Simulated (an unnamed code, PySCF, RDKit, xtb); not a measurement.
# CH5BLiS+: a search for the lowest isomer, part 2 of 2

Task: start from the formula CH5BLiS+ (charge +1), draw up candidate structures, narrow them down in stages, and characterise the one that lies lowest at 298.15 K.

xtb, the unnamed code and PySCF; isolated molecules. The steps go on from the part before.

## 10. c268b at CCSD(T)/def2-TZVP

input.yaml

```yaml
basis:
  gaussian:
    orbitals: def2-TZVP
crystal:
  periodic: [false, false, false]
  atoms:
    - {symbol: C, position_ang: [-0.305888, 0.970390, 0.007672]}
    - {symbol: B, position_ang: [0.230188, -0.467015, -0.163542]}
    - {symbol: Li, position_ang: [-1.281086, -1.783246, 2.857000]}
    - {symbol: S, position_ang: [0.493081, -1.522276, 1.313725]}
    - {symbol: H, position_ang: [0.854606, -2.707597, 0.773609]}
    - {symbol: H, position_ang: [0.550517, -0.967156, -1.206929]}
    - {symbol: H, position_ang: [-1.153930, 1.133664, -0.680186]}
    - {symbol: H, position_ang: [0.479550, 1.657276, -0.360534]}
    - {symbol: H, position_ang: [-0.588259, 1.289886, 1.020617]}
correlation:
  method: ccsd_t
  frozen_orbitals: {Li: 0, S: 5, H: 0, B: 1, C: 1}
total_charge: 1
```

Started as:

```sh
dft run input.yaml --threads 1 --pin off --max-ram 2610MiB --events-out events.jsonl --progress --plain --runs-dir runs
```

Standard output (excerpt; [...] marks lines left out):

```text
Warning: RAYON_NUM_THREADS=1 ignored (pool sized by the plan → 1); use --threads N
Functional definition: HF
  name "HF"
[...]
1012 factors; integrals over basis functions are off by at most 1.1e-3 eV
[...]
mean field -12798.43999608 eV, -470.3339947617 hartree, gradient 7.6e-6 eV, S^2 0.000000; 0 other end points of the search recorded, 0 dependent functions left out
7 core orbitals not correlated: weight in the atoms' cores, before any rotation towards them, 1.000 or more for the frozen orbitals, at most 0.000 for the correlated occupied ones
reference -12798.43999608 eV, -470.3339947617 hartree; 10, 10 occupied and 126, 126 virtual orbitals, 1012 factors
second order -12.82979319 eV of doubles, -0.00000000 eV of singles
cycle   1  -13.80017427 eV  change   -9.7e-1 eV  update   7.7e-2
[...]
cycle   9  -14.20242966 eV  change    2.6e-6 eV  update   1.7e-5
perturbative correction -0.52791126 eV, -0.0194003810 hartree
Total energy: -12813.17033700 eV, -470.8753248061 hartree
```

Wall time 20 s (1 thread of Intel Xeon Platinum 8259CL at 2.50GHz (Skylake/Cascade Lake), shared host); peak memory 0.9 GiB.

## 11. The ranking

Energies in kcal/mol from c268a; G adds the thermal terms to the CCSD(T)/def2-TZVP energy. The columns left of the relaxed level are at the tight-binding geometries.

```csv
label,SMILES,spin,GFN2-xTB,HF/STO-3G,r2SCAN-D4/def2-SVP,PBE0-D3(BJ)/def2-SVP,HF/def2-TZVP,MP2/def2-TZVP,CCSD(T)/def2-TZVP,G,share at equilibrium,T1
c268a,[Li][SH+]BC,singlet,0.0,0.0,0.0,0.0,0.0,0.0,0.0,0.0,79.0 %,0.011
c268b,[Li][SH+]BC,singlet,-1.0,4.2,3.5,0.8,0.5,0.6,0.7,0.8,21.0 %,0.011
c164a,[Li][S+](B)C,singlet,1.6,6.2,14.5,14.4,11.5,11.7,11.6,12.1,< 0.1 %,0.012
```

Lowest found: c268a, `[Li][SH+]BC`, a singlet of point group C1. Bond lengths: C1–B2 1.540 Å, B2–S4 1.830 Å, Li3–S4 2.363 Å, S4–H5 1.353 Å, B2–H6 1.205 Å, C1–H7 1.098 Å, C1–H8 1.104 Å, C1–H9 1.107 Å. Some angles: C1–B2–S4 123.7°, B2–S4–Li3 117.8°, C1–B2–H6 125.1°, S4–B2–H6 111.1°, B2–C1–H7 116.8°, B2–C1–H8 109.6°, B2–C1–H9 107.2°, B2–S4–H5 103.9°, Li3–S4–H5 114.5°, H7–C1–H8 109.5°.

```xyz
9

C    -1.4870    0.4918   -0.3492
B    -1.0270   -0.5754   -1.3593
Li   -0.3274   -4.0828   -1.7706
S     0.1485   -1.9172   -0.9527
H     0.2762   -1.8410    0.3922
H    -1.3429   -0.6122   -2.5216
H    -1.1682    0.3575    0.6929
H    -2.5858    0.5904   -0.3887
H    -1.1104    1.4681   -0.7099
```

## 12. Density, orbitals and dipole (PBE0/def2-TZVPD)

input.yaml

```yaml
crystal:
  periodic: [false, false, false]
  atoms:
    - symbol: C
      position_ang: [-1.487024, 0.491844, -0.349171]
    - symbol: B
      position_ang: [-1.026982, -0.575366, -1.359302]
    - symbol: Li
      position_ang: [-0.327381, -4.082814, -1.770606]
    - symbol: S
      position_ang: [0.148542, -1.917158, -0.952748]
    - symbol: H
      position_ang: [0.276218, -1.840992, 0.392181]
    - symbol: H
      position_ang: [-1.342940, -0.612152, -2.521567]
    - symbol: H
      position_ang: [-1.168210, 0.357454, 0.692871]
    - symbol: H
      position_ang: [-2.585828, 0.590447, -0.388735]
    - symbol: H
      position_ang: [-1.110360, 1.468093, -0.709878]
basis:
  gaussian:
    orbitals: def2-TZVPD
total_charge: 1
hamiltonian:
  xc: pbe0
output: {forces: true, orbitals: {seedname: orbitals}}
```

Started as:

```sh
dft run input.yaml --threads 1 --pin off --max-ram 2610MiB --events-out events.jsonl --progress --plain --runs-dir runs
```

Standard output (excerpt; [...] marks lines left out):

```text
Warning: RAYON_NUM_THREADS=1 ignored (pool sized by the plan → 1); use --threads N
Functional definition: PBE0
  name "PBE0"
[...]
1074 factors; their error is unknown
[...]
mean field -12824.56354668 eV, -471.2940175391 hartree, gradient 2.3e-5 eV, S^2 0.000000; 0 other end points of the search recorded, 0 dependent functions left out
[...]
reference -12824.56358835 eV, -471.2940190704 hartree; 17, 17 occupied and 165, 165 virtual orbitals, 1074 factors
Total energy: -12824.56358835 eV, -471.2940190704 hartree
Atom 0 at    -1.487024     0.491844    -0.349171 Å, force    -0.057134     0.122073     0.038486 eV/Å
Atom 1 at    -1.026982    -0.575366    -1.359302 Å, force    -0.048419    -0.036706    -0.127354 eV/Å
Atom 2 at    -0.327381    -4.082814    -1.770606 Å, force    -0.004910     0.054567     0.038059 eV/Å
Atom 3 at     0.148542    -1.917158    -0.952748 Å, force    -0.005419     0.057451     0.109788 eV/Å
Atom 4 at     0.276218    -1.840992     0.392181 Å, force    -0.051159    -0.018934    -0.201449 eV/Å
Atom 5 at    -1.342940    -0.612152    -2.521567 Å, force     0.084220     0.010084     0.276677 eV/Å
Atom 6 at    -1.168210     0.357454     0.692871 Å, force    -0.082330     0.033775    -0.262221 eV/Å
Atom 7 at    -2.585828     0.590447    -0.388735 Å, force     0.253065    -0.019178     0.027253 eV/Å
Atom 8 at    -1.110360     1.468093    -0.709878 Å, force    -0.087912    -0.203132     0.100761 eV/Å
Dipole moment:     0.011862    -1.931425    -0.440904 e Å
```

Run time: 7.8 s. Hardware: 1 thread of Intel Xeon Platinum 8259CL at 2.50GHz (Skylake/Cascade Lake), shared host.

## 13. Frequencies after a tight-binding relaxation (GFN2-xTB)

start.xyz

```xyz
9
c268a
C     -1.487024     0.491844    -0.349171
B     -1.026982    -0.575366    -1.359302
Li    -0.327381    -4.082814    -1.770606
S      0.148542    -1.917158    -0.952748
H      0.276218    -1.840992     0.392181
H     -1.342940    -0.612152    -2.521567
H     -1.168210     0.357454     0.692871
H     -2.585828     0.590447    -0.388735
H     -1.110360     1.468093    -0.709878
```

Started as:

```sh
xtb start.xyz --gfn 2 --ohess tight --chrg 1
```

Standard output (excerpt; [...] marks lines left out):

```text
* xtb version 6.7.1
[...]
          :  # basis functions                  27          :
[...]
          :  # electrons                        18          :
[...]
          :  Hamiltonian                  GFN2-xTB          :
[...]
          :  net charge                          1          :
          :  unpaired electrons                  0          :
[...]
   *** convergence criteria satisfied after 12 iterations ***
[...]
   *** GEOMETRY OPTIMIZATION CONVERGED AFTER 22 ITERATIONS ***
[...]
   *** convergence criteria satisfied after 3 iterations ***
[...]
         ::                     SUMMARY                     ::
         :::::::::::::::::::::::::::::::::::::::::::::::::::::
         :: total energy              -9.067135898539 Eh    ::
         :: gradient norm              0.000084461270 Eh/a0 ::
         :: HOMO-LUMO gap              3.283627717798 eV    ::
         ::.................................................::
         :: SCC energy                -9.168883103190 Eh    ::
         :: -> isotropic ES            0.144887597231 Eh    ::
         :: -> anisotropic ES         -0.002202877215 Eh    ::
         :: -> anisotropic XC          0.002046342495 Eh    ::
         :: -> dispersion             -0.003538346410 Eh    ::
         :: repulsion energy           0.101747204652 Eh    ::
         :: add. restraining           0.000000000000 Eh    ::
         :: total charge               1.000000000000 e     ::
         :::::::::::::::::::::::::::::::::::::::::::::::::::::
[...]
         9        2.0000           -0.5707779             -15.5317 (HOMO)
        10                         -0.4501068             -12.2480 (LUMO)
[...]
molecular dipole:
                 x           y           z       tot (Debye)
 q only:       -0.411      -5.727      -2.425
   full:       -0.347      -5.944      -2.468      16.381
molecular quadrupole (traceless):
[...]
          | TOTAL ENERGY               -9.067135898541 Eh   |
          | TOTAL ENTHALPY             -9.001119195260 Eh   |
          | TOTAL FREE ENERGY          -9.039155768581 Eh   |
          | GRADIENT NORM               0.000084466517 Eh/α |
[...]
```

## 14. Electronic excitations (TD-PBE0/def2-SVPD)

An in-house driver calls PySCF's response routines at TD-PBE0/def2-SVPD; it has no typed input.

Standard output:

```text
coarse grid: 7976 points
cycle   1  E = -471.0238991093  dE =  2.649e-01  |g| = 2.784e-01  |ddm| = 3.141e+00
cycle   2  E = -471.0253292727  dE = -1.430e-03  |g| = 2.817e-01  |ddm| = 6.804e-01
cycle   3  E = -471.0473718415  dE = -2.204e-02  |g| = 2.421e-02  |ddm| = 2.956e-01
cycle   4  E = -471.0474938142  dE = -1.220e-04  |g| = 1.287e-02  |ddm| = 5.693e-02
cycle   5  E = -471.0475454163  dE = -5.160e-05  |g| = 1.503e-03  |ddm| = 2.246e-02
cycle   6  E = -471.0475461905  dE = -7.742e-07  |g| = 6.097e-04  |ddm| = 3.121e-03
final grid: 71872 points
cycle   7  E = -471.0913193219  dE = -2.484e-05  |g| = 7.298e-03  |ddm| = 5.494e-02
cycle   8  E = -471.0913138912  dE =  5.431e-06  |g| = 8.387e-03  |ddm| = 2.030e-02
cycle   9  E = -471.0913343498  dE = -2.046e-05  |g| = 4.427e-04  |ddm| = 1.083e-02
cycle  10  E = -471.0913344121  dE = -6.232e-08  |g| = 9.992e-05  |ddm| = 7.445e-04
cycle  11  E = -471.0913344153  dE = -3.218e-09  |g| = 2.946e-05  |ddm| = 1.773e-04
cycle  12  E = -471.0913344156  dE = -2.591e-10  |g| = 7.999e-06  |ddm| = 4.984e-05
converged SCF energy = -471.0913344156

Static polarisability (au): isotropic 49.754, principal 39.883 46.371 63.008

Singlet excitations
state   eV       nm        f      main configurations
  1   6.4668    191.7   0.00605   H-1->L 0.44, H-2->L 0.31
  2   6.5300    189.9   0.04384   H->L 0.61, H-1->L 0.21
  3   6.7383    184.0   0.02607   H->L+1 0.63, H->L 0.18
  4   6.8794    180.2   0.05261   H-2->L 0.35, H->L+2 0.25, H-1->L 0.11
  5   7.1565    173.2   0.05195   H->L+2 0.60, H->L+1 0.19
  6   7.4723    165.9   0.02334   H-1->L+1 0.76, H-1->L 0.11, H-2->L+1 0.09
  7   7.6159    162.8   0.01537   H-2->L+1 0.73, H-2->L 0.13
  8   7.9575    155.8   0.03327   H-1->L+2 0.30, H->L+3 0.30, H-2->L+2 0.29

Triplet excitations (Tamm-Dancoff, eV): 5.6251 5.8462 6.1533
```

The roots found:

```csv
excited state,energy (eV),strength
1,6.467,0.0060
2,6.530,0.0438
3,6.738,0.0261
4,6.879,0.0526
5,7.157,0.0520
6,7.472,0.0233
7,7.616,0.0154
8,7.957,0.0333
```

## 15. NMR shieldings (GIAO PBE0/pcSseg-1)

An in-house driver calls PySCF's response routines at GIAO PBE0/pcSseg-1; it has no typed input.

Standard output:

```text
coarse grid: 7976 points
cycle   1  E = -471.1856524380  dE =  2.895e-01  |g| = 2.897e-01  |ddm| = 2.369e+00
cycle   2  E = -471.1870309944  dE = -1.379e-03  |g| = 2.937e-01  |ddm| = 5.516e-01
cycle   3  E = -471.2101559472  dE = -2.312e-02  |g| = 2.485e-02  |ddm| = 2.498e-01
cycle   4  E = -471.2102849633  dE = -1.290e-04  |g| = 1.344e-02  |ddm| = 3.812e-02
cycle   5  E = -471.2103334066  dE = -4.844e-05  |g| = 1.513e-03  |ddm| = 1.564e-02
cycle   6  E = -471.2103339572  dE = -5.505e-07  |g| = 6.731e-04  |ddm| = 2.633e-03
final grid: 71872 points
cycle   7  E = -471.2268893845  dE = -2.317e-05  |g| = 7.303e-03  |ddm| = 2.269e-02
cycle   8  E = -471.2268840742  dE =  5.310e-06  |g| = 8.478e-03  |ddm| = 1.440e-02
cycle   9  E = -471.2269028687  dE = -1.879e-05  |g| = 3.473e-04  |ddm| = 8.025e-03
cycle  10  E = -471.2269029024  dE = -3.372e-08  |g| = 9.982e-05  |ddm| = 4.800e-04
cycle  11  E = -471.2269029054  dE = -2.952e-09  |g| = 2.441e-05  |ddm| = 1.218e-04
cycle  12  E = -471.2269029056  dE = -1.714e-10  |g| = 5.422e-06  |ddm| = 2.713e-05
converged SCF energy = -471.2269029056

GIAO shielding tensors (ppm)
atom      isotropic    diamagn.    paramagn.     s11        s22        s33       span
  0 C      165.237     252.166     -86.929    137.868    177.183    180.660     42.792
  1 B       25.525     193.557    -168.032    -50.642      7.680    119.537    170.179
  2 Li      92.229      95.919      -3.690     87.168     88.254    101.263     14.095
  3 S      534.775    1058.958    -524.183    359.986    544.600    699.738    339.752
  4 H       26.777      30.342      -3.565     21.505     23.642     35.186     13.681
  5 H       24.033      26.993      -2.960     21.085     24.674     26.340      5.254
  6 H       29.698      31.392      -1.694     25.929     29.594     33.572      7.643
  7 H       29.123      26.800       2.323     25.609     26.529     35.231      9.622
  8 H       29.207      28.770       0.437     25.519     26.513     35.587     10.068
```

Isotropic shieldings, averaged over atoms that the bond graph makes equivalent (absolute, not shifts):

```csv
atoms,shielding (ppm)
C1,165.2
B2,25.5
Li3,92.2
S4,534.8
H5,26.78
H6,24.03
"H7, H8, H9",29.34
```

## 16. One electron fewer at the same geometry (PBE0/def2-TZVPD)

input.yaml: that of step 12 with these lines changed.

```diff
@@ -22,7 +22,5 @@
 basis:
-  gaussian:
-    orbitals: def2-TZVPD
-total_charge: 1
-hamiltonian:
-  xc: pbe0
-output: {forces: true, orbitals: {seedname: orbitals}}
+  gaussian: {orbitals: def2-TZVPD}
+total_charge: 2
+magnetization: {spin_polarized: true, initial_magnetization: 1}
+hamiltonian: {xc: {name: PBE0}}
```

Started as:

```sh
dft run input.yaml --threads 1 --pin off --max-ram 2610MiB --events-out events.jsonl --progress --plain --runs-dir runs
```

Standard output:

```text
Warning: RAYON_NUM_THREADS=1 ignored (pool sized by the plan → 1); use --threads N
Functional definition: PBE0
  name "PBE0"
  parameter a = 0.25
  parameter kappa = 0.804
  parameter beta = 0.06672455060314922
  exchange = (1 - a)*pbe_x(kappa = kappa, mu = beta*pi^2/3) + a*exact_x
  correlation = pbe_c(beta = beta)
1074 factors; their error is unknown
mean field evaluation 1: about -12792.1095 eV, gradient 5.9e1 eV
mean field evaluation 2: about -12744.6138 eV, gradient 9.0e1 eV
mean field evaluation 4: about -12808.9541 eV, gradient 6.9e0 eV
mean field evaluation 8: about -12809.1731 eV, gradient 2.5e-1 eV
mean field evaluation 16: about -12809.1957 eV, gradient 1.6e-2 eV
mean field evaluation 32: about -12809.1958 eV, gradient 6.3e-5 eV
mean field -12809.19577682 eV, -470.7292624136 hartree, gradient 6.8e-6 eV, S^2 0.758740; 4 other end points of the search recorded, 0 dependent functions left out
reference -12809.19580822 eV, -470.7292635672 hartree; 17, 16 occupied and 165, 166 virtual orbitals, 1074 factors
Total energy: -12809.19580822 eV, -470.7292635672 hartree
```

It took 23 s on 1 thread of Intel Xeon Platinum 8259CL at 2.50GHz (Skylake/Cascade Lake), shared host.

Difference from the parent: 15.37 eV.

## 17. One electron more at the same geometry (PBE0/def2-TZVPD)

input.yaml

```yaml
crystal:
  periodic: [false, false, false]
  atoms:
    - {symbol: C, position_ang: [-1.487024, 0.491844, -0.349171]}
    - {symbol: B, position_ang: [-1.026982, -0.575366, -1.359302]}
    - {symbol: Li, position_ang: [-0.327381, -4.082814, -1.770606]}
    - {symbol: S, position_ang: [0.148542, -1.917158, -0.952748]}
    - {symbol: H, position_ang: [0.276218, -1.840992, 0.392181]}
    - {symbol: H, position_ang: [-1.342940, -0.612152, -2.521567]}
    - {symbol: H, position_ang: [-1.168210, 0.357454, 0.692871]}
    - {symbol: H, position_ang: [-2.585828, 0.590447, -0.388735]}
    - {symbol: H, position_ang: [-1.110360, 1.468093, -0.709878]}
basis:
  gaussian:
    orbitals: def2-TZVPD
magnetization:
  spin_polarized: true
  initial_magnetization: 1
hamiltonian:
  xc: {name: PBE0}
scf:
  lower_state_search: off
```

Started as:

```sh
dft run input.yaml --threads 1 --pin off --max-ram 2610MiB --events-out events.jsonl --progress --plain --runs-dir runs
```

Standard output (excerpt; [...] marks lines left out):

```text
Warning: RAYON_NUM_THREADS=1 ignored (pool sized by the plan → 1); use --threads N
Functional definition: PBE0
  name "PBE0"
[...]
1074 factors; their error is unknown
[...]
mean field -12829.00338568 eV, -471.4571786131 hartree, gradient 4.2e-6 eV, S^2 0.750335; 0 other end points of the search recorded, 0 dependent functions left out
reference -12829.00343845 eV, -471.4571805524 hartree; 18, 17 occupied and 164, 165 virtual orbitals, 1074 factors
Total energy: -12829.00343845 eV, -471.4571805524 hartree
Checks for a lower state left out: stability, starts, cluster_reference, orbital_swaps, neighbouring_geometries, increment
```

Wall time 8.4 s (1 thread of Intel Xeon Platinum 8259CL at 2.50GHz (Skylake/Cascade Lake), shared host).

Parent less the species with the added electron: 4.44 eV.

## 18. The triplet at the same geometry (PBE0/def2-TZVPD)

input.yaml: that of step 17 with these lines changed.

```diff
@@ -15,8 +15,7 @@
     orbitals: def2-TZVPD
+hamiltonian:
+  xc: {name: PBE0}
 magnetization:
   spin_polarized: true
-  initial_magnetization: 1
-hamiltonian:
-  xc: {name: PBE0}
-scf:
-  lower_state_search: off
+  initial_magnetization: 2
+total_charge: 1
```

Started as:

```sh
dft run input.yaml --threads 1 --pin off --max-ram 2610MiB --events-out events.jsonl --progress --plain --runs-dir runs
```

Standard output:

```text
Warning: RAYON_NUM_THREADS=1 ignored (pool sized by the plan → 1); use --threads N
Functional definition: PBE0
  name "PBE0"
  parameter a = 0.25
  parameter kappa = 0.804
  parameter beta = 0.06672455060314922
  exchange = (1 - a)*pbe_x(kappa = kappa, mu = beta*pi^2/3) + a*exact_x
  correlation = pbe_c(beta = beta)
1074 factors; their error is unknown
mean field evaluation 1: about -12803.8279 eV, gradient 5.3e1 eV
mean field evaluation 2: about -12704.0817 eV, gradient 1.0e2 eV
mean field evaluation 4: about -12818.4585 eV, gradient 8.5e0 eV
mean field evaluation 8: about -12818.8998 eV, gradient 4.0e-1 eV
mean field evaluation 16: about -12818.9366 eV, gradient 2.5e-2 eV
mean field evaluation 32: about -12818.9369 eV, gradient 1.1e-4 eV
mean field evaluation 64: about -12818.8556 eV, gradient 1.3e0 eV
mean field -12818.93694262 eV, -471.0872436537 hartree, gradient 8.1e-6 eV, S^2 2.007578; 8 other end points of the search recorded, 0 dependent functions left out
reference -12818.93699264 eV, -471.0872454920 hartree; 18, 16 occupied and 164, 166 virtual orbitals, 1074 factors
Total energy: -12818.93699264 eV, -471.0872454920 hartree
```

Wall time 40 s (1 thread of Intel Xeon Platinum 8259CL at 2.50GHz (Skylake/Cascade Lake), shared host); peak memory 0.6 GiB.

It lies 5.63 eV above the singlet.

## 19. Stability of the closed-shell solution (PBE0/def2-SVP)

job.py

```python
# [Li][SH+]BC
from pyscf import gto, dft

mol = gto.M(
    atom='''
C     -1.487024     0.491844    -0.349171
B     -1.026982    -0.575366    -1.359302
Li    -0.327381    -4.082814    -1.770606
S      0.148542    -1.917158    -0.952748
H      0.276218    -1.840992     0.392181
H     -1.342940    -0.612152    -2.521567
H     -1.168210     0.357454     0.692871
H     -2.585828     0.590447    -0.388735
H     -1.110360     1.468093    -0.709878
''',
    basis='def2-svp',
    max_memory=1860,
    spin=0,
    charge=1,
    verbose=3,
)

mf = dft.RKS(mol, xc='pbe0')
mf = mf.density_fit(auxbasis='def2-universal-jkfit')
mf.max_cycle = 100
mf.grids.level = 3
mf.kernel()
if not mf.converged:
    mf = mf.newton().run(mf.mo_coeff, mf.mo_occ)

etot = mf.e_tot
print('E(%s) = %.9f' % ('PBE0', etot))
mo_i, mo_e, stable_i, stable_e = mf.stability(internal=True, external=True, return_status=True)
print('stable: internal', stable_i, 'external', stable_e)
```

Started as:

```sh
OMP_NUM_THREADS=1 python job.py
```

Standard output:

```text
converged SCF energy = -471.08464325285
E(PBE0) = -471.084643253
<class 'pyscf.df.df_jk.DFRKS'> wavefunction is stable in the internal stability analysis
<class 'pyscf.df.df_jk.DFRKS'> wavefunction is stable in the real -> complex stability analysis
<class 'pyscf.df.df_jk.DFRKS'> wavefunction is stable in the RHF/RKS -> UHF/UKS stability analysis
stable: internal True external True
```

## 20. What came out

What follows sums up all 2 parts.

| quantity | value |
| --- | --- |
| lowest structure found | [Li][SH+]BC, singlet, C1 |
| next finalist | [Li][SH+]BC, singlet, 0.8 kcal/mol higher in G |
| share at equilibrium, among the finalists | 79.0 % |
| funnel | 57 starts, 35 minima at GFN2-xTB, 14 screening runs, 3 relaxed, 3 ranked |
| harmonic wavenumbers, lowest and highest (PBE0-D3(BJ)/def2-SVP) | 58 and 3182 cm⁻¹ |
| rotational constants, same geometry | 0.6625, 0.1058, 0.09845 cm⁻¹ |
| HOMO energy (PBE0/def2-TZVPD) | -13.11 eV |
| LUMO energy (PBE0/def2-TZVPD) | -5.40 eV |
| HOMO–LUMO gap (PBE0/def2-TZVPD) | 7.71 eV |
| lowest excitation (TD-PBE0/def2-SVPD) | 6.47 eV (f = 0.006) |
| strongest of the states computed, same level | 6.88 eV (f = 0.053) |
| lowest triplet excitation, same level, Tamm-Dancoff | 5.63 eV |
| vertical ionisation energy | 15.37 eV |
| vertical recombination energy (electron added) | 4.44 eV |
| vertical triplet less singlet | +5.63 eV |

**Reading.** The search ends on `[Li][SH+]BC`. The next finalist is drawn with the same bonds, or is the same ion pair with the metal elsewhere. At 0.8 kcal/mol the two aren't resolved. GFN2-xTB, HF/STO-3G, r2SCAN-D4/def2-SVP, PBE0-D3(BJ)/def2-SVP, HF/def2-TZVP and MP2/def2-TZVP already put its bonding pattern lowest among the structures in one piece. 2 minima inside the window were never screened. The search is not exhaustive (a finite list of starts, one conformer a finalist), so a lower isomer can't be ruled out. Patterns outside the rules of the enumeration were met only by chance. Bonds to the alkali or alkaline-earth atom are largely ionic, and its place along soft bends is ill-defined.
